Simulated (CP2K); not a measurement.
# PM6 run of CH2FNOSn (SMILES O=C=[N][SnH2][F])

Aim: the vertical singlet–triplet gap of CH2FNOSn at PM6, from 2 runs. 

The results are computed with CP2K 2026.2.

2 further runs of the same task are left out: 2 set aside as unsound or not needed. Runs told in other sessions of the task aren't counted.

**1. The structure to begin with**

CH2FNOSn has 7 atoms, charge 0, and is taken as a singlet. SMILES: `O=C=[N][SnH2][F]`. Geometry: relaxed at PBE0-D4/def2-TZVP. This is one conformer, not always the lowest.

Bond lengths: O1–C2 1.165 Å, C2–N3 1.203 Å, N3–Sn4 2.002 Å, Sn4–F5 1.915 Å, Sn4–H6 1.690 Å, Sn4–H7 1.694 Å. Angles: O1–C2–N3 176.3°, C2–N3–Sn4 138.7°, N3–Sn4–F5 104.6°, N3–Sn4–H6 107.3°, N3–Sn4–H7 109.3°, F5–Sn4–H6 107.1°, F5–Sn4–H7 106.4°, H6–Sn4–H7 120.9°.

**2. A single-point energy at PM6**

run.inp

```
&GLOBAL
  PROJECT run
  RUN_TYPE ENERGY
  PRINT_LEVEL MEDIUM
&END GLOBAL

&FORCE_EVAL
  METHOD QS
  &DFT
    CHARGE 0
    MULTIPLICITY 1
    &QS
      METHOD PM6
      EPS_DEFAULT 1.0E-10
      &SE
        &COULOMB
          CUTOFF [angstrom] 50
          RC_RANGE [angstrom] 0
        &END COULOMB
        &EXCHANGE
          CUTOFF [angstrom] 50
          RC_RANGE [angstrom] 0
        &END EXCHANGE
      &END SE
    &END QS
    &POISSON
      PERIODIC NONE
      POISSON_SOLVER ANALYTIC
    &END POISSON
    &SCF
      SCF_GUESS ATOMIC
      EPS_SCF 1.0E-06
      MAX_SCF 40
      &OT ON
        MINIMIZER DIIS
        PRECONDITIONER FULL_ALL
      &END OT
      &OUTER_SCF
        EPS_SCF 1.0E-06
        MAX_SCF 8
      &END OUTER_SCF
    &END SCF
    &PRINT
      &MOMENTS
        PERIODIC F
        REFERENCE COM
        MAX_MOMENT 1
      &END MOMENTS
      &MO_CUBES
        NLUMO 1
        NHOMO -1
        WRITE_CUBE F
      &END MO_CUBES
      &HIRSHFELD OFF
      &END HIRSHFELD
    &END PRINT
  &END DFT
  &SUBSYS
    &CELL
      ABC [angstrom] 10.6 12.6 10.9
      PERIODIC NONE
    &END CELL
    &COORD
      UNIT bohr
      O     -0.4189523    -5.4221912    -1.7604689
      C     -0.2296017    -3.6033298    -0.5363043
      N     -0.0394953    -1.8107356     0.8492429
      Sn     0.2974429     1.9494415     0.6018778
      F     -1.6574788     2.8534864    -2.3056548
      H     -1.1689846     3.2051645     3.1467719
      H      3.3330989     2.6994738    -0.0816362
    &END COORD
    &TOPOLOGY
      &CENTER_COORDINATES
      &END CENTER_COORDINATES
    &END TOPOLOGY
  &END SUBSYS
&END FORCE_EVAL
```

Run with:

```console
OMP_NUM_THREADS=1 cp2k.psmp -i run.inp > run.out 2>&1
```

The log of the run:

```text
CP2K| version string:                                       CP2K version 2026.2
[...]
 GLOBAL| Method name                                                        CP2K
[...]
 GLOBAL| Run type                                                         ENERGY
[...]
                             - Atoms:                                          7
[...]
                             - Spherical basis functions:                     22
[...]
 Number of electrons:                                                         28
[...]
     1 OT DIIS     0.15E+00    0.0     0.36331769       -37.6647850176 -3.77E+01
[...]
     9 OT DIIS     0.15E+00    0.0     0.00000024       -42.8309593097 -8.05E-11
  *** SCF run converged in     9 steps ***
  Core-core repulsion energy [eV]:                           1640.19529824439246
  Core Hamiltonian energy [eV]:                             -1946.68706604455178
  Two-electron integral energy [eV]:                        -1717.99581383910618
  Electronic energy [eV]:                                   -2805.68497296410487
  Total energy [eV]:                                        -1165.48967471971241
  Atomic reference energy [eV]:                              1162.63326175926841
  Heat of formation [kcal/mol]:                               -65.87045292087636
[...]
 SE_DIPOLE| Moment [Debye]         -2.36006383      -3.31008137      -2.85042497
 SE_DIPOLE| Derivative [a.u.]       0.00000000       0.00000000       0.00000000
 *** WARNING in qs_scf_post_se.F:140 :: Printing of MO cube files not ***
 *** implemented for Semi-Empirical method.                           ***
 ENERGY| Total FORCE_EVAL ( QS ) energy [hartree]            -42.830959309660393
[...]
```

It took 1.1 s on 1 thread of AMD EPYC 9R45 (Zen 5), shared host; peak memory 0.19 GiB.

**3. The triplet at the same level**

job.inp

```
&FORCE_EVAL
  METHOD QUICKSTEP
  &DFT
    MULTIPLICITY 3
    UKS T
    &QS
      METHOD PM6
      EPS_DEFAULT 1.0E-10
      &SE
        &COULOMB
          CUTOFF [angstrom] 50
          RC_RANGE [angstrom] 0
        &END
        &EXCHANGE
          CUTOFF [angstrom] 50
          RC_RANGE [angstrom] 0
        &END
      &END
    &END
    ! isolated system
    &POISSON
      PERIODIC NONE
      POISSON_SOLVER ANALYTIC
    &END
    &SCF
      SCF_GUESS ATOMIC
      EPS_SCF 1.0E-06
      MAX_SCF 40
      &OT
        MINIMIZER DIIS
        PRECONDITIONER FULL_ALL
      &END
      &OUTER_SCF
        EPS_SCF 1.0E-06
        MAX_SCF 8
      &END
    &END
    ! extra output
    &PRINT
      &MOMENTS
        PERIODIC F
        REFERENCE COM
        MAX_MOMENT 1
      &END
      &MO_CUBES
        NLUMO 1
        NHOMO -1
        WRITE_CUBE F
      &END
      &HIRSHFELD OFF
      &END
    &END
  &END
  ! structure
  &SUBSYS
    ! vacuum box
    &CELL
      ABC 10.6 12.6 10.9
      PERIODIC NONE
    &END
    &COORD
      UNIT bohr
      O     -0.4189523    -5.4221912    -1.7604689
      C     -0.2296017    -3.6033298    -0.5363043
      N     -0.0394953    -1.8107356     0.8492429
      Sn     0.2974429     1.9494415     0.6018778
      F     -1.6574788     2.8534864    -2.3056548
      H     -1.1689846     3.2051645     3.1467719
      H      3.3330989     2.6994738    -0.0816362
    &END
    &TOPOLOGY
      &CENTER_COORDINATES
      &END
    &END
  &END
&END

&GLOBAL
  PROJECT job
  RUN_TYPE ENERGY
  PRINT_LEVEL MEDIUM
&END
```

Run with:

```console
OMP_NUM_THREADS=1 cp2k.psmp -i job.inp > job.out 2>&1
```

The log of the run:

```text
CP2K| version string:                                       CP2K version 2026.2
[...]
 GLOBAL| Method name                                                        CP2K
[...]
 GLOBAL| Run type                                                         ENERGY
[...]
                             - Atoms:                                          7
[...]
                             - Spherical basis functions:                     22
[...]
 Number of electrons:                                                         15
[...]
     1 OT DIIS     0.15E+00    0.0     0.17795304       -37.7279134498 -3.77E+01
[...]
    23 OT DIIS     0.15E+00    0.0     0.00000079       -42.6947280008 -4.32E-09
  *** SCF run converged in    23 steps ***
  Core-core repulsion energy [eV]:                           1640.19529824439246
  Core Hamiltonian energy [eV]:                             -1928.25212633719661
  Two-electron integral energy [eV]:                        -1747.45160837576395
  Electronic energy [eV]:                                   -2801.97793052507859
  Total energy [eV]:                                        -1161.78263228068613
  Atomic reference energy [eV]:                              1162.63326175926841
  Heat of formation [kcal/mol]:                                19.61598333224205
[...]
 SE_DIPOLE| Moment [Debye]         -2.18968212      -2.91877899      -2.77182088
 SE_DIPOLE| Derivative [a.u.]       0.00000000       0.00000000       0.00000000
 *** WARNING in qs_scf_post_se.F:140 :: Printing of MO cube files not ***
 *** implemented for Semi-Empirical method.                           ***
 ENERGY| Total FORCE_EVAL ( QS ) energy [hartree]            -42.694728000787322
[...]
```

It took 2.2 s on 1 thread of AMD EPYC 9R45 (Zen 5), shared host; peak memory 0.19 GiB.

**4. What came out**

At PM6:

```
                                        quantity           value
                           singlet: total energy    -42.83096 Eh
                          singlet: dipole moment          4.97 D
                      singlet: heat of formation  -65.9 kcal/mol
                           triplet: total energy    -42.69473 Eh
                          triplet: dipole moment          4.58 D
                      triplet: heat of formation   19.6 kcal/mol
vertical energy of the triplet above the singlet        3.707 eV
```

What this shows: At this shape the triplet lies 3.71 eV (358 kJ/mol) above the singlet.
